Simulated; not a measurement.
# SrGa2Au2: a trial structure relaxed, part 3 of 3

Where does SrGa2Au2 go from the start given, DySi2Ru2 type (I4/mmm, No. 139)?

DFT PBE, scalar-relativistic, plane waves, PAW. The steps go on from the part before.

## (5) Changing settings: hubbard.sites [{species: Au, l: d, u_eff: 1.0}], hubbard.double_counting fll, lower_state_search standard, dr2_threshold 1.0e-08

File input.yaml:

```yaml
crystal:
  lattice:
    - [-2.3620865552, 2.3620865552, 5.0136408271]
    - [2.3620865552, -2.3620865552, 5.0136408271]
    - [2.3620865552, 2.3620865552, -5.0136408271]
  atoms:
    - { symbol: Sr, position: [0.0, 0.0, 0.0] }
    - { symbol: Ga, position: [0.3704579388, 0.3704579388, 0.0] }
    - { symbol: Ga, position: [0.6295420612, 0.6295420612, 0.0] }
    - { symbol: Au, position: [0.75, 0.25, 0.5] }
    - { symbol: Au, position: [0.25, 0.75, 0.5] }
basis:
  ecutwfc: 420
kpoints:
  mp_grid: { grid: [12, 12, 12] }
hamiltonian:
  xc: pbe
  hubbard: { sites: [{ species: Au, l: d, u_eff: 1.0 }], double_counting: fll }
scf:
  occupations: { method: gaussian, width: 0.1 }
  lower_state_search: standard
  convergence: { dr2_threshold: 1.0e-08 }
output:
  forces: true
  eigenvalues: true
  stress: true
```

On the command line:

```bash
$ dft run input.yaml --threads 1 --pin off --max-ram 2560MiB --backend cpu --events-out ev --progress --plain --runs-dir out
```

Output, shortened:

```text
Warning: output.stress: scf.convergence.dr2_threshold = 1e-8 eV is looser than the 5e-10 eV advised for a printed stress (1e-10 eV for each atom of the cell: 5). What an SCF threshold leaves in a stress goes as its square root, and in the free energy as the threshold itself, and one [...]
Warning: RAYON_NUM_THREADS=1 ignored (pool sized by the plan → 1); use --threads N
[...]
Fermi energy:    12.006072 eV
[...]
--- Forces (eV/Å), atoms counted from 1 ---
  atom   1  Sr    -0.00000000     0.00000000     0.00000000
  atom   2  Ga    -0.00000000    -0.00000000     0.06466403
  atom   3  Ga    -0.00000000    -0.00000000    -0.06466403
  atom   4  Au     0.00000000    -0.00000000     0.00000000
  atom   5  Au     0.00000000    -0.00000000     0.00000000
[...]
--- Stress (GPa, compression-positive) ---
        0.442194      -0.000000       0.000000
       -0.000000       0.442194       0.000000
        0.000000       0.000000       0.025791
  P = ⅓ Tr σ = 0.3034 GPa (3.034 kbar)
--- Band table (eV; the first three rows and the last of 163) ---
[...]
Occupation matrices written to <dir>
```

Wall time 70 s (1 thread of Arm Neoverse V1, shared host); peak memory 1.3 GiB.

| run | ending | energy change | pressure (GPa) | gap (eV) | force (eV/Å) | cycles | time |
| --- | --- | --- | --- | --- | --- | --- | --- |
| step 4 | converged | 0 | 0.0 | 0.00 | 0.01 | - | 4.8 min |
| variant | converged | +60.8 meV/atom (U changed: no physical gain or loss) | 0.3 | 0.00 | 0.06 | 11 | 70 s |

Changing the Hubbard U, search for lower states and convergence setting moves the energy by +60.8 meV/atom, and the largest force goes from 0.01 to 0.06 eV/Å. The U term adds an energy of its own, so the shift says nothing about which run is better.

## (6) Results

This closing draws on all 3 parts. Changes of volume or cell count from the first structure of part 1.

Formation energies count from the elements, computed with the same settings in runs not shown here.

```
                          quantity                                                                       value
               cell (conventional)  a = 4.724 Å, b = 4.724 Å, c = 10.027 Å, α = 90.00°, β = 90.00°, γ = 90.00°
                       space group                                                            I4/mmm (No. 139)
                            volume                                                               22.38 Å³/atom
                   gap on the mesh                                                                none (metal)
formation energy from the elements                                                              -0.572 eV/atom
```

In words: The space group stayed I4/mmm, and from the first guess the volume went from 21.38 to 22.38 Å³/atom. With -0.57 eV/atom it lies under the elements, which doesn't yet make it stable against other compounds of them. The runs treat Au without spin-orbit coupling.
